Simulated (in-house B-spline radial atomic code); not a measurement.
# U⁵⁷⁺: excited configurations

How much energy does it take to promote electrons of U⁵⁷⁺ to other shells? Each configuration is solved by itself and compared with the reference.

Method: non-relativistic Hartree-Fock, average of configuration, point nucleus, basis-set limit. Code: in-house B-spline radial atomic code version 1.

## 1. Starting point

| Quantity | Value |
| --- | --- |
| element | uranium (Z = 92) |
| charge | +57 |
| electrons | 35 |
| configuration | [Ar] 3d10 4s2 4p5 |
| Hamiltonian | non-relativistic |
| nucleus | point |

Outer shells as boxes (Hund's rule):

[Ar] 3d10 4s2 4p5
```
[Ar] core
3d [↑↓][↑↓][↑↓][↑↓][↑↓]
4s [↑↓]
4p [↑↓][↑↓][↑ ]
```

The boxes draw the filling by Hund's rule, which heavy ions in jj coupling don't follow; these runs average over all states of the configuration.

Settings of the run:

```ini
Z = 92
electrons = 35.0
configuration = [Ar] 3d10 4s2 4p5
hamiltonian = nr
method = hf
spin_polarised = False
```

From the earlier run of the reference: total energy -23096.832294 hartree. Levels, eight at most:

| orbital | occupation | energy (eV) | <r> (bohr) |
| --- | --- | --- | --- |
| 1s | 2 | -104357.5 | 0.01644 |
| 2s | 2 | -20899.6 | 0.06864 |
| 2p | 6 | -20311.8 | 0.05794 |
| 3s | 2 | -7550.33 | 0.1674 |
| 3p | 6 | -7272.90 | 0.1587 |
| 3d | 10 | -6771.06 | 0.1374 |
| 4s | 2 | -3737.52 | 0.3238 |
| 4p | 5 | -3604.28 | 0.3188 |

## 2. Configuration [Ne] 3s2 3p5 3d10 4s1 4p5 5d1 6s1

Settings of the run:

```ini
Z = 92
electrons = 35.0
configuration = [Ne] 3s2 3p5 3d10 4s1 4p5 5d1 6s1
hamiltonian = nr
method = hf
spin_polarised = False
```

Before running: How far above the reference does each configuration lie (order and size, in eV)?

**Answer**, as computed:

| net move | configuration | energy above the reference (eV) | largest <r> (bohr) |
| --- | --- | --- | --- |
| 3p, 4s → 5d, 6s | [Ne] 3s2 3p5 3d10 4s1 4p5 5d1 6s1 | 7461.47 | 0.793 |

What this shows: The promotion costs 7461.47 eV. Koopmans' estimate of the ionisation threshold is 3604.28 eV; 1 configuration exceeds it by over 2 % and could autoionise. Two partly filled shells share a symmetry and can mix in the average, which may lower the energy, for: 3p, 4s → 5d, 6s. These are averages over configurations, without correlation, not spectroscopic levels.

Of two timed runs behind this, the shorter took 0.07 s of wall time and the longer 0.24 s, on one thread (processor not recorded).
